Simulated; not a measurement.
# AlN (wurtzite): relaxing cell and atoms and elastic constants, part 2 of 2

The task, for AlN (wurtzite): 2 runs in a chain (relaxing cell and atoms and elastic constants).

DFT PBEsol, scalar-relativistic, plane waves, PAW. Earlier steps stand in the parts before.

## (3) Elastic constants

It takes the final geometry of step 2.

File input.yaml:

```yaml
crystal:
  lattice:
    - [3.004922243, 0.0, 0.0]
    - [-1.5024611215, 2.6023389989, 0.0]
    - [0.0, 0.0, 4.7481329329]
  atoms:
    - { symbol: Al, position: [0.3333333333, 0.6666666667, -0.0019317498] }
    - { symbol: Al, position: [0.6666666667, 0.3333333333, 0.4980682502] }
    - { symbol: "N", position: [0.3333333333, 0.6666666667, 0.3839317498] }
    - { symbol: "N", position: [0.6666666667, 0.3333333333, 0.8839317498] }
scf:
  occupations: { method: fixed }
output:
  forces: true
  stress: true
  eigenvalues: true
hamiltonian:
  xc: pbesol
basis:
  ecutwfc: 520
kpoints:
  mp_grid: { grid: [9, 9, 6] }
elastic:
  mode: relaxed_ion
```

Started as:

```
$ dft run input.yaml --threads 2 --pin off --max-ram 6144MiB --backend cpu --events-out ev --progress --plain --runs-dir out
```

What it wrote:

```text
Warning: RAYON_NUM_THREADS=2 ignored (pool sized by the plan → 2); use --threads N
Engine: dft, x86_64-unknown-linux-gnu
Pseudopotentials: kind: paw
Pseudopotential: Al, paw, valence charge 3, recommended cutoff 420 eV (normal), Al.paw
Pseudopotential: N, paw, valence charge 5, recommended cutoff 420 eV (normal), N.paw
Functional definition: PBEsol
  exchange = pbesol_x
  correlation = pbesol_c
Crystal: 4 atoms, lattice volume = 37.130 Å³
Basis set: ecut = 520 eV, 989 PW (Γ), exchange–correlation on 48×48×72 points (8 copies of the dense FFT grid, shifted against one another)
Bands: 12, of which v1, the nominal top of the filled ones, is band 8 counted from 1 (7 counted from 0)
Symmetry: 12 space group operations
Space group: P63mc (ITA 186), of the structure as read, at distance tolerance 3.3e-5 Å
k-points: 48 of 486 (time reversal used)
Non-local potential: Al, projectors of the file, l = 0: 2, l = 1: 2, l = 2: 1
Non-local potential: N, projectors of the file, l = 0: 2, l = 1: 2, l = 2: 1
PAW form: soft (Blöchl's): semilocal exchange-correlation on the pseudo side does not see the compensation charge
PAW frozen core: Al, regenerated for the run's functional, and the local potential with it (the file was generated under x = pbe(κ = 0.804, μ = 0.2195149727645171), c = pbe(β = 0.06672455060314922))
PAW frozen core: N, regenerated for the run's functional, and the local potential with it (the file was generated under x = pbe(κ = 0.804, μ = 0.2195149727645171), c = pbe(β = 0.06672455060314922))
PAW one-centre angular grid: Al, 110 points (default); XC on 64 Gauss nodes
PAW one-centre angular grid: N, 110 points (default); XC on 64 Gauss nodes
Initial density: superposition of atomic densities (neutral atoms: chi_scale 0, normalization atom), corrected by the library's trained network
Initial wavefunctions: pseudopotential atomic-orbital guess
Functional: x = pbesol(κ = 0.804, μ = 0.12345679012345678), c = pbesol(β = 0.046)
SCF iter   1: F=—  HF=-1811.539597 eV  |F-HF|=—  |Δ(HF+E_count)|=         —  Δρ=1.13e-2  dr2=4.83e-2  ethr=1.77e-3  ⟨swp⟩=4.8  Hψ=3240  notcnv=0  defer=93
preconditioner: auto → none  [insulator: Δε(μ)=4.733 eV  Ē_g=13.877 eV  n_scr=2 (ndim 8)  ℏωp=24.4 eV  f_vac=0.000  ε∞_Penn≈4.1]
SCF iter   2: F=—  HF=-1811.526352 eV  |F-HF|=—  |Δ(HF+E_count)|=   1.32e-2  Δρ=4.03e-3  dr2=3.90e-3  ethr=3.02e-4  ⟨swp⟩=2.6  Hψ=1377  notcnv=0  defer=96
SCF iter   3: F=—  HF=-1811.525057 eV  |F-HF|=—  |Δ(HF+E_count)|=   1.29e-3  Δρ=8.08e-4  dr2=9.68e-5  ethr=2.44e-5  ⟨swp⟩=2.1  Hψ=985  notcnv=0  defer=96
SCF iter   4: F=—  HF=-1811.524968 eV  |F-HF|=—  |Δ(HF+E_count)|=   8.96e-5  Δρ=5.84e-5  dr2=4.17e-7  ethr=6.05e-7  ⟨swp⟩=1.9  Hψ=805  notcnv=0  defer=19
SCF iter   5: F=—  HF=-1811.524966 eV  |F-HF|=—  |Δ(HF+E_count)|=   1.58e-6  Δρ=6.28e-6  dr2=4.71e-9  ethr=2.61e-9  ⟨swp⟩=2.3  Hψ=948  notcnv=0  defer=7
SCF iter   6: F=—  HF=-1811.524966 eV  |F-HF|=—  |Δ(HF+E_count)|=   5.28e-9  Δρ=7.04e-7  dr2=1.03e-10  ethr=2.94e-11  ⟨swp⟩=2.7  Hψ=1013  notcnv=0  defer=7
SCF iter   7: F=—  HF=-1811.524966 eV  |F-HF|=—  |Δ(HF+E_count)|=  1.46e-11  Δρ=6.36e-8  dr2=1.01e-12  ethr=6.42e-13 (applied; sched 1.00e-12)  ⟨swp⟩=2.2  Hψ=884  notcnv=0  defer=7
SCF iter   8: F=-1811.524966 eV  HF=-1811.524966 eV  |F-HF|=2.27e-13  |Δ(HF+E_count)|=  2.27e-13  Δρ=6.87e-9  dr2=1.29e-14  ethr=1.00e-12  ⟨swp⟩=5.9  Hψ=3025  notcnv=0
SCF 1 converged in 8 iterations: F = -1811.524966 eV  dr2 = 1.29e-14
relax step   1: F+E_penalty+E_count = -1811.52496622 eV  Δ(F+E_penalty+E_count) = +0.000e0 eV  max|allowed force component| = 1.318e-4 eV/Å  Δτ_max = 0.0000 Å  (8 SCF iters, accepted)
[... from here on, the SCF cycles and remarks between the steps are left out ...]
relax step   2: F+E_penalty+E_count = -1811.52496622 eV  Δ(F+E_penalty+E_count) = -4.775e-10 eV  max|allowed force component| = 9.711e-5 eV/Å  Δτ_max = 0.0000 Å  (7 SCF iters, accepted)
relax step   3: F+E_penalty+E_count = -1811.52496622 eV  Δ(F+E_penalty+E_count) = -5.639e-10 eV  max|allowed force component| = 2.099e-7 eV/Å  Δτ_max = 0.0000 Å  (7 SCF iters, accepted)
relax step   1: F+E_penalty+E_count = -1811.49595272 eV  Δ(F+E_penalty+E_count) = +0.000e0 eV  max|allowed force component| = 7.019e-2 eV/Å  Δτ_max = 0.0000 Å  (8 SCF iters, accepted)
relax step   2: F+E_penalty+E_count = -1811.49615994 eV  Δ(F+E_penalty+E_count) = -2.072e-4 eV  max|allowed force component| = 4.528e-2 eV/Å  Δτ_max = 0.0035 Å  (8 SCF iters, accepted)
relax step   3: F+E_penalty+E_count = -1811.49625569 eV  Δ(F+E_penalty+E_count) = -9.575e-5 eV  max|allowed force component| = 1.041e-3 eV/Å  Δτ_max = 0.0011 Å  (7 SCF iters, accepted)
relax step   4: F+E_penalty+E_count = -1811.49625600 eV  Δ(F+E_penalty+E_count) = -3.071e-7 eV  max|allowed force component| = 2.775e-5 eV/Å  Δτ_max = 0.0002 Å  (7 SCF iters, accepted)
relax step   1: F+E_penalty+E_count = -1811.51076206 eV  Δ(F+E_penalty+E_count) = +0.000e0 eV  max|allowed force component| = 3.483e-2 eV/Å  Δτ_max = 0.0000 Å  (8 SCF iters, accepted)
relax step   2: F+E_penalty+E_count = -1811.51083720 eV  Δ(F+E_penalty+E_count) = -7.514e-5 eV  max|allowed force component| = 2.140e-4 eV/Å  Δτ_max = 0.0013 Å  (7 SCF iters, accepted)
relax step   3: F+E_penalty+E_count = -1811.51083720 eV  Δ(F+E_penalty+E_count) = -5.011e-9 eV  max|allowed force component| = 1.005e-5 eV/Å  Δτ_max = 0.0000 Å  (7 SCF iters, accepted)
relax step   1: F+E_penalty+E_count = -1811.53857183 eV  Δ(F+E_penalty+E_count) = +0.000e0 eV  max|allowed force component| = 3.433e-2 eV/Å  Δτ_max = 0.0000 Å  (8 SCF iters, accepted)
relax step   2: F+E_penalty+E_count = -1811.53864565 eV  Δ(F+E_penalty+E_count) = -7.382e-5 eV  max|allowed force component| = 7.411e-4 eV/Å  Δτ_max = 0.0013 Å  (7 SCF iters, accepted)
relax step   3: F+E_penalty+E_count = -1811.53864568 eV  Δ(F+E_penalty+E_count) = -2.776e-8 eV  max|allowed force component| = 2.273e-6 eV/Å  Δτ_max = 0.0000 Å  (6 SCF iters, accepted)
relax step   1: F+E_penalty+E_count = -1811.55158728 eV  Δ(F+E_penalty+E_count) = +0.000e0 eV  max|allowed force component| = 6.814e-2 eV/Å  Δτ_max = 0.0000 Å  (8 SCF iters, accepted)
relax step   2: F+E_penalty+E_count = -1811.55187999 eV  Δ(F+E_penalty+E_count) = -2.927e-4 eV  max|allowed force component| = 4.606e-4 eV/Å  Δτ_max = 0.0026 Å  (8 SCF iters, accepted)
relax step   3: F+E_penalty+E_count = -1811.55188001 eV  Δ(F+E_penalty+E_count) = -1.826e-8 eV  max|allowed force component| = 3.693e-5 eV/Å  Δτ_max = 0.0000 Å  (7 SCF iters, accepted)
relax step   1: F+E_penalty+E_count = -1811.49596948 eV  Δ(F+E_penalty+E_count) = +0.000e0 eV  max|allowed force component| = 8.702e-2 eV/Å  Δτ_max = 0.0000 Å  (8 SCF iters, accepted)
relax step   2: F+E_penalty+E_count = -1811.49641362 eV  Δ(F+E_penalty+E_count) = -4.441e-4 eV  max|allowed force component| = 1.455e-3 eV/Å  Δτ_max = 0.0026 Å  (8 SCF iters, accepted)
relax step   3: F+E_penalty+E_count = -1811.49641375 eV  Δ(F+E_penalty+E_count) = -1.269e-7 eV  max|allowed force component| = 2.249e-5 eV/Å  Δτ_max = 0.0000 Å  (6 SCF iters, accepted)
relax step   1: F+E_penalty+E_count = -1811.51076604 eV  Δ(F+E_penalty+E_count) = +0.000e0 eV  max|allowed force component| = 4.291e-2 eV/Å  Δτ_max = 0.0000 Å  (8 SCF iters, accepted)
relax step   2: F+E_penalty+E_count = -1811.51087520 eV  Δ(F+E_penalty+E_count) = -1.092e-4 eV  max|allowed force component| = 3.379e-4 eV/Å  Δτ_max = 0.0013 Å  (7 SCF iters, accepted)
relax step   3: F+E_penalty+E_count = -1811.51087521 eV  Δ(F+E_penalty+E_count) = -6.839e-9 eV  max|allowed force component| = 2.607e-6 eV/Å  Δτ_max = 0.0000 Å  (6 SCF iters, accepted)
relax step   1: F+E_penalty+E_count = -1811.53857684 eV  Δ(F+E_penalty+E_count) = +0.000e0 eV  max|allowed force component| = 4.172e-2 eV/Å  Δτ_max = 0.0000 Å  (8 SCF iters, accepted)
relax step   2: F+E_penalty+E_count = -1811.53868226 eV  Δ(F+E_penalty+E_count) = -1.054e-4 eV  max|allowed force component| = 3.443e-4 eV/Å  Δτ_max = 0.0012 Å  (7 SCF iters, accepted)
relax step   3: F+E_penalty+E_count = -1811.53868226 eV  Δ(F+E_penalty+E_count) = -7.109e-9 eV  max|allowed force component| = 2.555e-6 eV/Å  Δτ_max = 0.0000 Å  (6 SCF iters, accepted)
relax step   1: F+E_penalty+E_count = -1811.55160597 eV  Δ(F+E_penalty+E_count) = +0.000e0 eV  max|allowed force component| = 8.228e-2 eV/Å  Δτ_max = 0.0000 Å  (8 SCF iters, accepted)
relax step   2: F+E_penalty+E_count = -1811.55202020 eV  Δ(F+E_penalty+E_count) = -4.142e-4 eV  max|allowed force component| = 1.278e-3 eV/Å  Δτ_max = 0.0025 Å  (7 SCF iters, accepted)
relax step   3: F+E_penalty+E_count = -1811.55202030 eV  Δ(F+E_penalty+E_count) = -9.808e-8 eV  max|allowed force component| = 1.929e-5 eV/Å  Δτ_max = 0.0000 Å  (6 SCF iters, accepted)
relax step   1: F+E_penalty+E_count = -1811.52466227 eV  Δ(F+E_penalty+E_count) = +0.000e0 eV  max|allowed force component| = 3.543e-2 eV/Å  Δτ_max = 0.0000 Å  (9 SCF iters, accepted)
relax step   2: F+E_penalty+E_count = -1811.52471906 eV  Δ(F+E_penalty+E_count) = -5.680e-5 eV  max|allowed force component| = 6.676e-3 eV/Å  Δτ_max = 0.0010 Å  (8 SCF iters, accepted)
relax step   3: F+E_penalty+E_count = -1811.52472098 eV  Δ(F+E_penalty+E_count) = -1.916e-6 eV  max|allowed force component| = 1.205e-4 eV/Å  Δτ_max = 0.0002 Å  (7 SCF iters, accepted)
relax step   4: F+E_penalty+E_count = -1811.52472098 eV  Δ(F+E_penalty+E_count) = -6.110e-10 eV  max|allowed force component| = 3.641e-6 eV/Å  Δτ_max = 0.0000 Å  (7 SCF iters, accepted)
relax step   1: F+E_penalty+E_count = -1811.52488986 eV  Δ(F+E_penalty+E_count) = +0.000e0 eV  max|allowed force component| = 1.764e-2 eV/Å  Δτ_max = 0.0000 Å  (9 SCF iters, accepted)
relax step   2: F+E_penalty+E_count = -1811.52490453 eV  Δ(F+E_penalty+E_count) = -1.468e-5 eV  max|allowed force component| = 3.286e-5 eV/Å  Δτ_max = 0.0004 Å  (8 SCF iters, accepted)
relax step   1: F+E_penalty+E_count = -1811.52488986 eV  Δ(F+E_penalty+E_count) = +0.000e0 eV  max|allowed force component| = 1.764e-2 eV/Å  Δτ_max = 0.0000 Å  (9 SCF iters, accepted)
relax step   2: F+E_penalty+E_count = -1811.52490453 eV  Δ(F+E_penalty+E_count) = -1.468e-5 eV  max|allowed force component| = 7.818e-5 eV/Å  Δτ_max = 0.0004 Å  (8 SCF iters, accepted)
relax step   3: F+E_penalty+E_count = -1811.52490453 eV  Δ(F+E_penalty+E_count) = -2.697e-10 eV  max|allowed force component| = 5.166e-6 eV/Å  Δτ_max = 0.0000 Å  (8 SCF iters, accepted)
relax step   1: F+E_penalty+E_count = -1811.52466227 eV  Δ(F+E_penalty+E_count) = +0.000e0 eV  max|allowed force component| = 3.543e-2 eV/Å  Δτ_max = 0.0000 Å  (9 SCF iters, accepted)
relax step   2: F+E_penalty+E_count = -1811.52472098 eV  Δ(F+E_penalty+E_count) = -5.871e-5 eV  max|allowed force component| = 1.220e-4 eV/Å  Δτ_max = 0.0008 Å  (8 SCF iters, accepted)
relax step   3: F+E_penalty+E_count = -1811.52472098 eV  Δ(F+E_penalty+E_count) = -4.279e-10 eV  max|allowed force component| = 9.910e-5 eV/Å  Δτ_max = 0.0000 Å  (7 SCF iters, accepted)
relax step   4: F+E_penalty+E_count = -1811.52472098 eV  Δ(F+E_penalty+E_count) = -4.688e-10 eV  max|allowed force component| = 3.425e-6 eV/Å  Δτ_max = 0.0000 Å  (8 SCF iters, accepted)
iter 1 solved again at ethr=7.21e-12 eV; its pass at ethr=3.10e-3 eV (dr2=1.15e-9 eV) is discarded
SCF iter   1: F=—  HF=-1811.524805 eV  |F-HF|=—  |Δ(HF+E_count)|=         —  Δρ=3.75e-6  dr2=1.37e-9  ethr=7.21e-12  ⟨swp⟩=2.0  Hψ=10006  notcnv=0
SCF iter   2: F=—  HF=-1811.524721 eV  |F-HF|=—  |Δ(HF+E_count)|=   8.37e-5  Δρ=2.03e-6  dr2=4.97e-10  ethr=7.21e-12  ⟨swp⟩=3.5  Hψ=3716  notcnv=0
SCF iter   3: F=—  HF=-1811.524721 eV  |F-HF|=—  |Δ(HF+E_count)|=  3.64e-11  Δρ=1.31e-6  dr2=1.82e-10  ethr=3.11e-12  ⟨swp⟩=1.0  Hψ=1680  notcnv=0
SCF iter   4: F=—  HF=-1811.524721 eV  |F-HF|=—  |Δ(HF+E_count)|=  3.23e-11  Δρ=8.82e-7  dr2=7.75e-11  ethr=1.14e-12  ⟨swp⟩=1.0  Hψ=1680  notcnv=0
SCF iter   5: F=—  HF=-1811.524721 eV  |F-HF|=—  |Δ(HF+E_count)|=  1.41e-11  Δρ=6.85e-7  dr2=4.58e-11  ethr=4.84e-13 (applied; sched 1.00e-12)  ⟨swp⟩=1.0  Hψ=1680  notcnv=0
SCF iter   6: F=—  HF=-1811.524721 eV  |F-HF|=—  |Δ(HF+E_count)|=  1.27e-11  Δρ=4.64e-7  dr2=2.10e-11  ethr=2.86e-13 (applied; sched 1.00e-12)  ⟨swp⟩=1.0  Hψ=1680  notcnv=0
SCF iter   7: F=—  HF=-1811.524721 eV  |F-HF|=—  |Δ(HF+E_count)|=  8.19e-12  Δρ=2.58e-7  dr2=6.48e-12  ethr=1.31e-13 (applied; sched 1.00e-12)  ⟨swp⟩=1.0  Hψ=1680  notcnv=0
SCF iter   8: F=—  HF=-1811.524721 eV  |F-HF|=—  |Δ(HF+E_count)|=  2.96e-12  Δρ=9.92e-8  dr2=9.60e-13  ethr=4.05e-14 (applied; sched 1.00e-12)  ⟨swp⟩=1.0  Hψ=1680  notcnv=0
SCF iter   9: F=—  HF=-1811.524721 eV  |F-HF|=—  |Δ(HF+E_count)|=    0.00e0  Δρ=3.64e-8  dr2=1.30e-13  ethr=6.00e-15 (applied; sched 1.00e-12)  ⟨swp⟩=1.0  Hψ=1680  notcnv=0
SCF iter  10: F=-1811.524721 eV  HF=-1811.524721 eV  |F-HF|=2.27e-13  |Δ(HF+E_count)|=  4.55e-13  Δρ=6.29e-10  dr2=1.43e-16  ethr=1.00e-12  ⟨swp⟩=3.8  Hψ=4615  notcnv=0
SCF 54 converged in 10 iterations: F = -1811.524721 eV  dr2 = 1.43e-16
SCF converged after 10 iterations
Free energy (F): -1811.524966 eV
Harris-Foulkes:  -1811.524966 eV  (|F-HF|=4.55e-13)
Internal energy: -1811.524966 eV  (E = F + TS)
E sigma→0 (E₀):  -1811.524966 eV
Fermi energy:    8.492226 eV
--- Per-component energies (eV) ---
  E_band       = 45.921524
  E_kinetic    = 328.483872
  E_local      = -424.375795  (includes V_loc(G=0)·N_el)
  E_nonlocal   = 114.100125
  E_hartree    = 147.605579
  E_xc         = -204.589108
  E_vxc        = -218.972841  (∫ρ·V_xc dr)
  E_paw        = -1157.352481  (= ΣΔE_a)
  E_vpaw       = -48.525015  (= ΣTr[D̂ρ^β])
  E_aug_tail   = 0.000020  (compensation charges beyond the density's cutoff)
  E_ewald      = -615.491654
  E_core_change = 0.094476  (= ΣΔE_core)
  E_smearing   = -0.000000  (= −TS)
  E_closure    = 0.000000  (closes the sum)
  Σ components = -1811.524966   (vs F -1811.524966, Δ=0.00e0)
--- Forces (eV/Å), atoms counted from 1 ---
  atom   1  Al     0.00000000    -0.00000000    -0.00000162
  atom   2  Al     0.00000000     0.00000000    -0.00000162
  atom   3  N     -0.00000000     0.00000000    -0.00000235
  atom   4  N      0.00000000    -0.00000000    -0.00000235
  max |Σ_I F_I| component: 7.94e-6 eV/Å
--- Stress (GPa, compression-positive) ---
       29.996818       0.000000       0.000000
        0.000000      29.996818       0.000000
        0.000000      -0.000000      29.997303
  P = ⅓ Tr σ = 29.9970 GPa (299.970 kbar)
--- Band table (eV; the first three rows and the last of 48) ---
  k-point 0: bands = ["-7.5270", "-4.8936", "1.8232", "7.3634", "7.3634", "8.0826", "8.0826", "8.4922", "13.5645", "15.8755", "19.9685", "20.1207"]
  k-point 1: bands = ["-7.4018", "-5.1649", "2.2703", "7.4087", "7.4087", "7.8745", "8.0316", "8.0316", "14.0325", "15.9581", "19.7728", "20.0761"]
  k-point 2: bands = ["-7.0372", "-5.7887", "3.4095", "6.4949", "7.5347", "7.5347", "7.8943", "7.8943", "14.9633", "16.0568", "19.4609", "20.1232"]
  k-point 47: bands = ["-4.4898", "-4.4898", "3.1387", "3.1387", "4.0088", "4.0088", "7.6325", "7.6325", "16.1329", "16.1329", "16.8318", "16.8318"]
--- Elastic constants: 3 strain directions × 4 members + reference (group order 12) ---
  dense FFT box of the reference and of every strained cell: 24×24×36
  strains applied: 11, 33, 23; error gains: componentwise 1.00 (the most a stress slope's error grows in a printed constant), spectral 1.41 (1 for all six strains in a standard setting)
  reference relaxed by the batch: 3 steps; max|allowed force component| 1.32e-4 eV/Å at the deck's positions, 2.10e-7 at the last accepted step, 3.65e-7 by the solve of record
  largest displacement 4.0e-6 Å; the constants are those of the deck's cell at these positions:
  atoms:
    - { symbol: Al, position: [0.3333333333333333, 0.6666666666666666, -0.0019325839060087865] }
    - { symbol: Al, position: [0.6666666666666666, 0.3333333333333333, 0.49806741609399124] }
    - { symbol: N, position: [0.3333333333333333, 0.6666666666666666, 0.3839325839060088] }
    - { symbol: N, position: [0.6666666666666666, 0.3333333333333333, 0.8839325839060089] }
  C = ∂σ_k/∂η_j (tension-positive GPa; Voigt order 11 22 33 23 13 12):
       484.805    257.337    224.829      0.000      0.000      0.000
       257.337    484.805    224.829      0.000      0.000     -0.000
       224.829    224.829    404.976      0.000      0.000      0.000
        -0.000      0.000     -0.000    117.614      0.000      0.000
         0.000     -0.000      0.000      0.000    117.614      0.000
         0.000     -0.000     -0.000      0.000      0.000    113.734
  reference stress σ⁰ (GPa):    -29.997    -29.997    -29.997      0.000     -0.000     -0.000
  C* (energy form; C + prestress term) asymmetry max|C*_kj − C*_jk| = 5.587e-4 GPa — a small one proves nothing (zero by symmetry where the batch's group is 432, −43m or m−3m); a large one is finite-difference/SCF noise where every solve meets its electron count
  moduli (Voigt/Reuss/Hill, GPa): K = 309.84/305.55/307.69   G = 114.30/113.87/114.08   E = 304.60   ν = 0.335
  mechanically stable: yes (min eigenvalue of sym C = 113.73 GPa)
  strain η (Voigt 11):  stress-route row diagonal C_11 = 484.81 GPa, energy-path curvature d²(F+E_count+ΔE)/dδ²/Ω₀ = 484.79 GPa
    cells at ±δ against ±2δ: C21 257.34 and 257.33 GPa, apart by 0.00 % of the column's largest entry
         δ    σ_11 (GPa)             F (eV)   n_scf  n_hpsi   n_pw
    -4.000e-3     -31.9521       -1811.4962560      10   22264   1020   relax 4 steps, max|allowed force component| 2.77e-5 eV/Å
    -2.000e-3     -30.9704       -1811.5108372      10   22261   1020   relax 3 steps, max|allowed force component| 1.01e-5 eV/Å
     2.000e-3     -29.0312       -1811.5386457      10   22281   1031   relax 3 steps, max|allowed force component| 2.27e-6 eV/Å
     4.000e-3     -28.0737       -1811.5518800      10   22278   1031   relax 3 steps, max|allowed force component| 3.69e-5 eV/Å
  strain η (Voigt 33):  stress-route row diagonal C_33 = 404.98 GPa, energy-path curvature d²(F+E_count+ΔE)/dδ²/Ω₀ = 404.87 GPa
    cells at ±δ against ±2δ: C33 404.92 and 404.77 GPa, apart by 0.04 % of the column's largest entry
         δ    σ_33 (GPa)             F (eV)   n_scf  n_hpsi   n_pw
    -4.000e-3     -31.6043       -1811.4964137      10   10686   1020   relax 3 steps, max|allowed force component| 2.25e-5 eV/Å
    -2.000e-3     -30.8042       -1811.5108752      10   10686   1020   relax 3 steps, max|allowed force component| 2.61e-6 eV/Å
     2.000e-3     -29.1845       -1811.5386823      10   10666   1032   relax 3 steps, max|allowed force component| 2.56e-6 eV/Å
     4.000e-3     -28.3661       -1811.5520203      10   10674   1032   relax 3 steps, max|allowed force component| 1.93e-5 eV/Å
  strain η (Voigt 23):  stress-route row diagonal C_44 = 117.61 GPa, energy-path curvature d²(F+E_count+ΔE)/dδ²/Ω₀ = 132.64 GPa
    cells at ±δ against ±2δ: C44 117.62 and 117.64 GPa, apart by 0.02 % of the column's largest entry
         δ    σ_23 (GPa)             F (eV)   n_scf  n_hpsi   n_pw
    -4.000e-3      -0.4706       -1811.5247210      10   31422   1020   relax 4 steps, max|allowed force component| 3.64e-6 eV/Å
    -2.000e-3      -0.2352       -1811.5249045      10   32806   1020   relax 2 steps, max|allowed force component| 3.29e-5 eV/Å
     2.000e-3       0.2352       -1811.5249045      10   31243   1020   relax 3 steps, max|allowed force component| 5.17e-6 eV/Å
     4.000e-3       0.4706       -1811.5247210      10   31233   1020   relax 4 steps, max|allowed force component| 3.42e-6 eV/Å
```

Wall time 1.9 min (2 threads of Intel Xeon Platinum 8488C (Sapphire Rapids), shared host); peak memory 0.47 GiB.

Derived from the tensor and the density, 3.666 g/cm³, with v_l = √((B+4G/3)/ρ), v_t = √(G/ρ), v_m = [(2/v_t³+1/v_l³)/3]^(−1/3) and Θ = (ħ/k_B)·v_m·(6π²n/V)^(1/3):

| quantity | value |
| --- | --- |
| bulk modulus B | 307.7 GPa |
| shear modulus G | 114.1 GPa |
| B/G | 2.70 |
| universal anisotropy index | 0.03 |
| sound speeds v_l, v_t | 11199, 5578 m/s |
| Debye temperature Θ | 887 K |

Young's modulus by Cartesian direction:

| direction | E (GPa) |
| --- | --- |
| (1, 0, 0) | 311 |
| (0, 1, 0) | 311 |
| (0, 0, 1) | 269 |
| (1, 1, 0) | 311 |
| (1, 0, 1) | 303 |
| (0, 1, 1) | 303 |
| (1, 1, 1) | 310 |

## (4) The runs side by side

The summary covers parts 1 to 2.

```
step  volume (Å³/atom)  pressure (GPa)  energy (eV)  gap on the mesh (eV)   time
   2              9.28            30.0    -1811.525                  4.91  9.1 s
```

```
                    quantity              value
 C11, C12, C44 (relaxed-ion)  485, 257, 118 GPa
 C33, C13, C66 (relaxed-ion)  405, 225, 114 GPa
B, G, E (Hill) (relaxed-ion)  308, 114, 305 GPa
 Poisson ratio (relaxed-ion)               0.34
           Debye temperature              887 K
```

In words: It is stable against strain: the least eigenvalue of C is 114 GPa. By Pugh's rule of thumb B/G = 2.70 (over 1.75) points to a ductile solid (a rule drawn from metals; insulators like this are brittle in practice); Young's modulus ranges from about 269 to 312 GPa with direction.

These are semilocal Kohn-Sham gaps, which aren't the measured quantity. Such gaps usually fall short of the measured ones.
